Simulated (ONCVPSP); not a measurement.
**Pseudopotential generation for Cu: ONCV, PBE**

Task: generate the file, and judge it by its errors in other configurations, its logarithmic derivatives, its ghosts and its cutoff.

The numbers are computed with ONCVPSP 4.0.1.1 (patched build) (PBE, scalar-relativistic, spin-unpolarised reference atom).

## 1. Starting point

The settings as typed:

```
element                 : copper (Cu, Z = 29)
type                    : optimised norm-conserving Vanderbilt (ONCV)
frozen core             : [Ne]
valence charge          : 19
reference configuration : 3s2 3p6 3d10 4s1
partial waves           : 3s+4s: rc 1.05 bohr, ncon 3, nbas 6, qcut 12.3 1/bohr, 3 projectors, debl 2.3 Ha; 3p: rc 1.15 bohr, ncon 4, nbas 7, qcut 13.9 1/bohr, 3 projectors, debl 2.5 Ha; 3d: rc 0.85 bohr, ncon 4, nbas 8, qcut 16.7 1/bohr, 2 projectors, debl 1.1 Ha; f scattering state at 0.2 Ha: rc 1.00 bohr, ncon 4, nbas 7, qcut 11.5 1/bohr, 2 projectors, debl 2.9 Ha
local potential         : polynomial inside 0.65 bohr (lpopt 5, dvloc0 0 Ha)
core correction         : Teter function, fcfact 4.5, rcfact 1.3
```

An earlier all-electron run gives the scale for the radii.

All-electron outer shells of the reference configuration (PBE, scalar-relativistic, ld1.x):

| shell | level (eV) | outermost node (bohr) | outermost maximum (bohr) |
| --- | --- | --- | --- |
| 2p | -916.98 | – | 0.16 |
| 3s | -114.70 | 0.29 | 0.61 |
| 3p | -72.14 | 0.26 | 0.62 |
| 3d | -5.04 | – | 0.60 |
| 4s | -4.61 | 0.89 | 2.27 |
| 4p | -0.70 | 0.97 | 3.65 |

## 2. The generation run

Cu.dat reads:

```
# ATOM AND REFERENCE CONFIGURATION
# atsym  z   nc   nv     iexc    psfile
  Cu 29.00    3    4        4      upf
#
#   n    l    f
    1    0    2.00
    2    0    2.00
    2    1    6.00
    3    0    2.00
    3    1    6.00
    3    2   10.00
    4    0    1.00
#
# PSEUDOPOTENTIAL AND OPTIMIZATION
# lmax
    3
#
#   l,   rc,      ep,       ncon, nbas, qcut
    0    1.05    0.00    3    6   12.30
    1    1.15    0.00    4    7   13.90
    2    0.85    0.00    4    8   16.70
    3    1.00    0.20    4    7   11.50
#
# LOCAL POTENTIAL
# lloc, lpopt,  rc(5),   dvloc0
    4    5    0.65    0.00
#
# VANDERBILT-KLEINMAN-BYLANDER PROJECTORs
# l, nproj, debl
    0    3    2.30
    1    3    2.50
    2    2    1.10
    3    2    2.90
#
# MODEL CORE CHARGE
# icmod, fcfact, rcfact
    3    4.50    1.30
#
# LOG DERIVATIVE ANALYSIS
# epsh1, epsh2, depsh
   -6.00    5.00    0.04
#
# OUTPUT GRID
# rlmax, drl
    6.00    0.01
#
# TEST CONFIGURATIONS
# ncnf
    4
# nvcnf
#   n    l    f
    4
    3    0    2.00
    3    1    6.00
    3    2   10.00
    4    0    0.00
#
    4
    3    0    2.00
    3    1    6.00
    3    2    9.00
    4    0    0.00
#
    4
    3    0    2.00
    3    1    6.00
    3    2    8.00
    4    0    0.00
#
    4
    3    0    2.00
    3    1    5.00
    3    2   10.00
    4    0    1.00
#
```

Command:

```sh
$ oncvpsp.x < Cu.dat > Cu.out
```

What the program wrote to Cu.out (without the consistency checks and plot data):

```text
ONCVPSP  (Optimized Norm-Conservinng Vanderbilt PSeudopotential)
scalar-relativistic version 4.0.1.1, modified

#   n    l    f        energy (Ha)
    1    0    2.00    -3.2527452E+02
    2    0    2.00    -3.9045224E+01
    2    1    6.00    -3.3698282E+01
    3    0    2.00    -4.2152924E+00
    3    1    6.00    -2.6512387E+00
    3    2   10.00    -1.8516466E-01
    4    0    1.00    -1.6941097E-01

Reference configufation results
  iterations    31
  all-electron total energy (Ha)   -1.65484922D+03

Begin loop to  construct optimized pseudo wave functions
and semi-local pseudopoentials for all angular momenta

   Wellstate for l =  0  n =  5
     eigenvalue =   2.1306
     asymptotic potential =   2.6306
     half-point radius =  2.6029

Calculating optimized projector #   1

 for l=   0

    Fraction of norm inside rc  0.891775
    Optimizing pswf for qcut=  12.30 a_B^-1,  ecut=  75.68 Ha
    Residual kinetic energy error=  3.32D-06 Ha

    Energy error per electron        Cutoff
         Ha          eV             Ha
         0.01000     0.27211       41.62
         0.00100     0.02721       53.29
         0.00010     0.00272       62.50
         0.00001     0.00027       70.23

Calculating optimized projector #   2

 for l=   0

    Fraction of norm inside rc  0.023351
    Optimizing pswf for qcut=  12.30 a_B^-1,  ecut=  75.68 Ha
    Residual kinetic energy error=  2.75D-07 Ha

    Energy error per electron        Cutoff
         Ha          eV             Ha
         0.01000     0.27211       23.58
         0.00100     0.02721       42.35
         0.00010     0.00272       54.75
         0.00001     0.00027       64.08

Calculating optimized projector #   3

 for l=   0

    Fraction of norm inside rc  0.042582
    Optimizing pswf for qcut=  12.30 a_B^-1,  ecut=  75.68 Ha
    Residual kinetic energy error=  1.07D-06 Ha

    Energy error per electron        Cutoff
         Ha          eV             Ha
         0.01000     0.27211       33.03
         0.00100     0.02721       48.65
         0.00010     0.00272       60.09
         0.00001     0.00027       68.39

WARNING wellstate: negative energy specified for n= 4 l=  1
WARNING scattering state with energy  0.25000000
WARNING will be used for the first projector

   Wellstate for l =  1  n =  4
     eigenvalue =   0.2500
     asymptotic potential =   0.7500
     half-point radius =  3.4582

   Wellstate for l =  1  n =  5
     eigenvalue =   2.7500
     asymptotic potential =   3.2500
     half-point radius =  2.5708

Calculating optimized projector #   1

 for l=   1

    Fraction of norm inside rc  0.896207
    Optimizing pswf for qcut=  13.90 a_B^-1,  ecut=  96.66 Ha
    Residual kinetic energy error=  3.63D-08 Ha

    Energy error per electron        Cutoff
         Ha          eV             Ha
         0.01000     0.27211       38.04
         0.00100     0.02721       49.81
         0.00010     0.00272       60.64
         0.00001     0.00027       70.12

Calculating optimized projector #   2

 for l=   1

    Fraction of norm inside rc  0.036733
    Optimizing pswf for qcut=  13.90 a_B^-1,  ecut=  96.66 Ha
    Residual kinetic energy error=  1.81D-09 Ha

    Energy error per electron        Cutoff
         Ha          eV             Ha
         0.01000     0.27211       26.32
         0.00100     0.02721       38.02
         0.00010     0.00272       49.01
         0.00001     0.00027       58.63

Calculating optimized projector #   3

 for l=   1

    Fraction of norm inside rc  0.062226
    Optimizing pswf for qcut=  13.90 a_B^-1,  ecut=  96.66 Ha
    Residual kinetic energy error=  9.19D-09 Ha

    Energy error per electron        Cutoff
         Ha          eV             Ha
         0.01000     0.27211       30.60
         0.00100     0.02721       41.77
         0.00010     0.00272       51.38
         0.00001     0.00027       59.92

   Wellstate for l =  2  n =  4
     eigenvalue =   0.9148
     asymptotic potential =   1.4148
     half-point radius =  3.3521

Calculating optimized projector #   1

 for l=   2

    Fraction of norm inside rc  0.491500
    Optimizing pswf for qcut=  16.69 a_B^-1,  ecut= 139.27 Ha
    Residual kinetic energy error=  4.82D-05 Ha

    Energy error per electron        Cutoff
         Ha          eV             Ha
         0.01000     0.27211       97.80
         0.00100     0.02721      116.40
         0.00010     0.00272      132.41
         0.00001     0.00027      567.63

Calculating optimized projector #   2

 for l=   2

    Fraction of norm inside rc  0.078741
    Optimizing pswf for qcut=  16.69 a_B^-1,  ecut= 139.27 Ha
    Residual kinetic energy error=  8.15D-06 Ha

    Energy error per electron        Cutoff
         Ha          eV             Ha
         0.01000     0.27211       83.76
         0.00100     0.02721      107.19
         0.00010     0.00272      123.91
         0.00001     0.00027      138.32

   Wellstate for l =  3  n =  4
     eigenvalue =   0.2000
     asymptotic potential =   0.7000
     half-point radius = 14.8481

   Wellstate for l =  3  n =  5
     eigenvalue =   3.1000
     asymptotic potential =   3.6000
     half-point radius =  3.1350

Calculating optimized projector #   1

 for l=   3

    Fraction of norm inside rc  0.000002
    Optimizing pswf for qcut=  11.49 a_B^-1,  ecut=  65.96 Ha
    Residual kinetic energy error=  1.40D-09 Ha

    Energy error per electron        Cutoff
         Ha          eV             Ha
         0.01000     0.27211        0.35
         0.00100     0.02721        0.72
         0.00010     0.00272        1.58
         0.00001     0.00027        4.85

Calculating optimized projector #   2

 for l=   3

    Fraction of norm inside rc  0.022947
    Optimizing pswf for qcut=  11.49 a_B^-1,  ecut=  65.96 Ha
    Residual kinetic energy error=  4.10D-05 Ha

    Energy error per electron        Cutoff
         Ha          eV             Ha
         0.01000     0.27211       22.47
         0.00100     0.02721       42.78
         0.00010     0.00272       60.26
         0.00001     0.00027       76.28

Construct Vanderbilt / Kleinmman-Bylander projectors

B matrix Hermiticity error, ll=   0
   1   2    4.3112E-04
   1   3   -9.1454E-04
   2   3    7.9556E-05

  Orthonormal projector coefficients  3.6099E+01  7.6993E+00  7.5726E-01

B matrix Hermiticity error, ll=   1
   1   2    3.2937E-04
   1   3   -7.5070E-04
   2   3    1.0450E-04

  Orthonormal projector coefficients  1.5086E+01  3.3534E+00  2.8702E-01

B matrix Hermiticity error, ll=   2
   1   2    1.3680E-04

  Orthonormal projector coefficients -1.4057E+01 -3.9856E+00

B matrix Hermiticity error, ll=   3
   1   2    1.8649E-07

  Orthonormal projector coefficients -1.1692E+01 -3.7438E+00

Model core correction analysis
  based on d2Exc/dn_idn_j

d2excae - all-electron derivatives

   -4.338144D-02   -4.014180D-02   -2.757816D-02   -1.541291D-03
   -4.014198D-02   -3.848482D-02   -2.725529D-02   -1.864240D-03
   -2.757852D-02   -2.725551D-02   -2.460790D-02   -7.274296D-03
   -1.541147D-03   -1.863896D-03   -7.272240D-03   -3.482237D-02

d2excps - pseudofunction derivatives with no core correction

   -4.395291D-02   -4.106201D-02   -3.051557D-02   -1.620960D-03
   -4.106204D-02   -3.919129D-02   -3.005890D-02   -1.925115D-03
   -3.051593D-02   -3.005908D-02   -2.623031D-02   -7.392643D-03
   -1.620689D-03   -1.924769D-03   -7.390589D-03   -3.482974D-02

rms 2nd derivative error    1.544674E-03

rmatch, rhocmatch    0.3437   88.2486

Teter function model core charge with specified parameters

d2excps - pseudofunction derivatives with core correction

   -4.070029D-02   -3.905757D-02   -2.938868D-02   -1.440229D-03
   -3.905764D-02   -3.786772D-02   -2.920879D-02   -1.811598D-03
   -2.938892D-02   -2.920897D-02   -2.560868D-02   -7.329327D-03
   -1.440075D-03   -1.811250D-03   -7.327273D-03   -3.482001D-02

rms 2nd derivative error    1.253546E-03

Pseudoatom total energy -197.105486

Diagnostic tests using Vanderbilt-Kleinman-Bylander pseudopotentials
  1 or more projectors used as specified by nproj input data

   l    rcore       rmatch      e in        delta e   norm test  slope test

   0   1.0520890   1.0840327  -4.2152924  -0.0000031   1.0002354   1.0002351
   0   1.0520890   1.0840327  -0.1694110   0.0000084   1.0000890   1.0000703
   0   1.0520890   1.0840327   2.1305890   0.0001776   1.0005096   1.0005096

   1   1.1508592   1.1858018  -2.6512387   0.0000057   1.0002062   1.0002214
   1   1.1508592   1.1858018   0.2500000   0.0000590   1.0004039   1.0004039
   1   1.1508592   1.1858018   2.7500000   0.0001822   1.0004015   1.0004015

   2   0.8533421   0.8792514  -0.1851647   0.0000063   1.0001472   1.0001256
   2   0.8533421   0.8792514   0.9148353  -0.0000185   1.0003515   1.0003515

   3   1.0029254   1.0333764   0.2000000   0.0000941   1.0000996   1.0000996
   3   1.0029254   1.0333764   3.1000000   0.0001718   1.0001854   1.0001854

 Testing for bound ghosts
   n   l    E NL Schr. Eq   E Basis Diag.   E Cutoff

   1   0       -4.215295       -4.215271    171.10
   2   0       -0.169403        0.191571    171.10

   2   1       -2.651233       -2.651187    229.26

   3   2       -0.185158       -0.131976    472.25

 Testing for highly-localized positive-energy ghosts
       l    <radius>/rc     E Basis Diag.   E Cutoff

       0        0.861205       36.885470    171.10  WARNING - GHOST(+)

Test configuration 0

   n   l     f        eae           eps        diff
   1   0  2.0000 -325.27451999
   2   0  2.0000  -39.04522397
   2   1  6.0000  -33.69828223
   3   0  2.0000   -4.21529237   -4.21529546   -3.09D-06
   3   1  6.0000   -2.65123870   -2.65123304    5.66D-06
   3   2 10.0000   -0.18516466   -0.18515836    6.31D-06
   4   0  1.0000   -0.16941097   -0.16940262    8.35D-06

    Total energies and differences
      AE_ref= -1.65484922D+03  AE_tst= -1.65484922D+03  dif=  0.00D+00
      PS_ref= -1.97105486D+02  PS_tst= -1.97105486D+02  dif=  5.97D-13
      PSP excitation error= -5.97D-13

Test configuration 1

   n   l     f        eae           eps        diff
   1   0  2.0000 -325.59186900
   2   0  2.0000  -39.35290449
   2   1  6.0000  -34.00678728
   3   0  2.0000   -4.53200588   -4.53164581    3.60D-04
   3   1  6.0000   -2.96913099   -2.96877181    3.59D-04
   3   2 10.0000   -0.50194273   -0.50194876   -6.03D-06

    Total energies and differences
      AE_ref= -1.65484922D+03  AE_tst= -1.65454971D+03  dif=  3.00D-01
      PS_ref= -1.97105486D+02  PS_tst= -1.96806029D+02  dif=  2.99D-01
      PSP excitation error=  5.65D-05

Test configuration 2

   n   l     f        eae           eps        diff
   1   0  2.0000 -326.21755518
   2   0  2.0000  -39.99094519
   2   1  6.0000  -34.64342349
   3   0  2.0000   -5.15541721   -5.15549805   -8.08D-05
   3   1  6.0000   -3.58743895   -3.58755188   -1.13D-04
   3   2  9.0000   -1.08881248   -1.08884922   -3.67D-05

    Total energies and differences
      AE_ref= -1.65484922D+03  AE_tst= -1.65376575D+03  dif=  1.08D+00
      PS_ref= -1.97105486D+02  PS_tst= -1.96021991D+02  dif=  1.08D+00
      PSP excitation error= -2.58D-05

Test configuration 3

psatom: WARNING lschvkbb convergence error n,l,iter=   3   2   3
ea(ii),et,emin,emax -1.851584E-01 -2.036742E-01 -2.036742E-01 -2.036742E-01
run_config: WARNING for fully non-local PS atom, stg. 1
 WARNING no output for configuration 4

Test configuration 4

   n   l     f        eae           eps        diff
   1   0  2.0000 -326.01809516
   2   0  2.0000  -39.66522492
   2   1  6.0000  -34.33140229
   3   0  2.0000   -4.79498349   -4.79325759    1.73D-03
   3   1  5.0000   -3.22613340   -3.22342045    2.71D-03
   3   2 10.0000   -0.72294243   -0.72355540   -6.13D-04
   4   0  1.0000   -0.50316827   -0.50286470    3.04D-04

    Total energies and differences
      AE_ref= -1.65484922D+03  AE_tst= -1.65192630D+03  dif=  2.92D+00
      PS_ref= -1.97105486D+02  PS_tst= -1.94182927D+02  dif=  2.92D+00
      PSP excitation error=  3.64D-04
```

Wall time 5.1 s (1 thread of Neoverse-V2, shared host).

The projector energies used in the p channel were -2.651, 0.250, 2.750 Ha; the program set a typed value aside.

All-electron and pseudo partial waves u(r) = r·R(r), from the program's wave files:

```
r (bohr)   3d AE   3d PS
   0.057  0.0279  0.0070
   0.115  0.1391  0.0530
   0.172  0.3002  0.1587
   0.230  0.4742  0.3246
   0.288  0.6309  0.5229
   0.345  0.7561  0.7126
   0.402  0.8501  0.8653
   0.460  0.9155  0.9659
   0.518  0.9538  1.0109
   0.575  0.9702  1.0146
   0.632  0.9702  0.9955
   0.690  0.9578  0.9674
   0.747  0.9368  0.9388
   0.805  0.9095  0.9095
   0.862  0.8789  0.8788
   0.920  0.8455  0.8454
   0.977  0.8117  0.8115
   1.035  0.7770  0.7769
   1.092  0.7432  0.7431
   1.150  0.7096  0.7095
   1.208  0.6771  0.6770
   1.265  0.6463  0.6462
   1.322  0.6167  0.6166
   1.380  0.5880  0.5879
   1.438  0.5606  0.5605
   1.495  0.5349  0.5349
```

Densities times 4π (e/bohr³); a dash where the program caps the true core:

```
r (bohr)  pseudo valence  true core  model core
   0.057           10.02          –       377.1
   0.172           31.22          –       246.9
   0.288           71.03      226.1       100.7
   0.402           91.18      32.06       23.83
   0.518           78.78      3.973       2.354
   0.632           55.15     0.4933     0.02737
   0.747           35.28    0.05989    0.008318
   0.862            21.7   0.007244   0.0003605
   0.977            13.1   0.000889    0.000378
   1.092           7.955  0.0001104   1.692e-05
   1.208           4.916  1.354e-05   3.971e-05
   1.322           3.158  1.807e-06    1.31e-06
   1.438           2.082  2.384e-07           0
```

## 3. The configuration tests of the same run

1 test gave no usable energy difference (3s2 3p6 3d8 4s0).

Energies count from the reference configuration 3s2 3p6 3d10 4s1; the error is all-electron less pseudo.

```csv
valence configuration,charge,ΔE all-electron (eV),error AE − PS (meV)
3s2 3p6 3d10 4s0,+1,8.150,+1.5
3s2 3p6 3d9 4s0,+2,29.483,-0.7
3s2 3p5 3d10 4s1,+1,79.537,+9.9
```

## 4. Does it scatter like the atom?

Taken from the files of the generation run. The phase is arctan(r·R′/R) of the radial function R, unwrapped, with energies in Ha. A pole is an energy at which the radial function vanishes at the test radius. The pseudo phase is shifted by a multiple of π to meet the all-electron one at the reference energy. Levels narrower than the energy grid can be missing from the poles. The last column is the largest difference on the grid between −0.5 and +0.5 Ha.

| channel | radius (bohr) | reference (Ha) | poles AE | poles PS | window around the reference with phases within 0.05 rad (Ha) | largest difference near zero (rad) |
| --- | --- | --- | --- | --- | --- | --- |
| s | 1.06 | -0.17 | -2.67 | -2.67 | the whole range | 0.000 |
| p | 1.16 | -2.65 | -1.58 | -1.58 | the whole range | 0.000 |
| d | 0.86 | -0.19 | 3.55 | 3.55 | the whole range | 0.000 |
| f | 1.01 | 0.20 | none | none | the whole range | 0.000 |

Phases (rad) along the scan:

```
E (Ha)    s AE    s PS    d AE    d PS
 -5.96   0.161   0.162   1.004   1.004
 -5.40  -0.484  -0.484   0.949   0.949
 -4.84  -0.983  -0.983   0.879   0.879
 -4.28  -1.255  -1.255   0.786   0.786
 -3.72  -1.409  -1.409   0.661   0.661
 -3.16  -1.508  -1.508   0.489   0.489
 -2.60  -1.579  -1.579   0.251   0.251
 -2.04  -1.635  -1.635  -0.055  -0.055
 -1.48  -1.682  -1.682  -0.394  -0.394
 -0.92  -1.726  -1.726  -0.700  -0.700
 -0.36  -1.768  -1.768  -0.938  -0.938
  0.20  -1.811  -1.811  -1.112  -1.112
  0.76  -1.858  -1.858  -1.240  -1.240
  1.32  -1.912  -1.912  -1.336  -1.336
  1.88  -1.976  -1.976  -1.412  -1.412
  2.44  -2.056  -2.056  -1.474  -1.474
  3.00  -2.161  -2.161  -1.526  -1.526
  3.56  -2.305  -2.305  -1.572  -1.572
  4.12  -2.510  -2.510  -1.613  -1.613
  4.68  -2.797  -2.797  -1.653  -1.653
```

## 5. Plane-wave cutoff and ghosts

Read off the output, the cutoffs (Ha) at which the residual kinetic energy of the hardest occupied pseudo-wave falls to 1 and 0.1 mHa per electron: 116 Ha and 132 Ha.

The program's own ghost test: no bound ghost flagged; GHOST(+) flagged for s at 1003.7 eV.

Cutoff (Ha) at which the first wave of each channel reaches a given error (Ha per electron):

```
  error     s     p      d    f
1.0e-02  41.6  38.0   97.8  0.4
3.2e-03  47.7  44.1  108.1  0.5
1.0e-03  53.3  49.8  116.4  0.7
3.2e-04  58.0  55.4  124.2  1.0
1.0e-04  62.5  60.6  132.4  1.6
3.2e-05  66.1  65.5  203.4  2.6
1.0e-05  70.2  70.1  567.6  4.8
```

## 6. Summary of results

| quantity | value |
| --- | --- |
| cutoffs for 1 and 0.1 mHa per electron, occupied waves | 116 Ha and 132 Ha |
| bound ghosts | none found |
| GHOST(+) flags | s at 1004 eV |
| largest test error (AE − PS) | +9.9 meV, for 3s2 3p5 3d10 4s1 (1 test unsolved) |
| largest phase difference near zero energy, channels read | 0.000 rad |
| rms error of d²Exc/dn², without and with the model core | 1.54 and 1.25 mHa |
| projector energies reset by the program | p: -2.651, 0.250, 2.750 Ha |

By total energies transferability is good where solved: the largest error is 9.9 meV on 79.5 eV, for 3s2 3p5 3d10 4s1. Of the tests 1 gave no usable energy difference, which is a warning in itself. The potential is very hard: the looser tolerance needs 116 Ha. At the looser tolerance the 3d wave is the slowest; 3s needs 53 Ha. It is free of bound ghosts as far as tested. Near zero energy the phases of the channels with partial waves agree within 0.001 rad. The program also flags highly localised states, GHOST(+) (s). These are tests on the free atom; a crystal test is still owed.
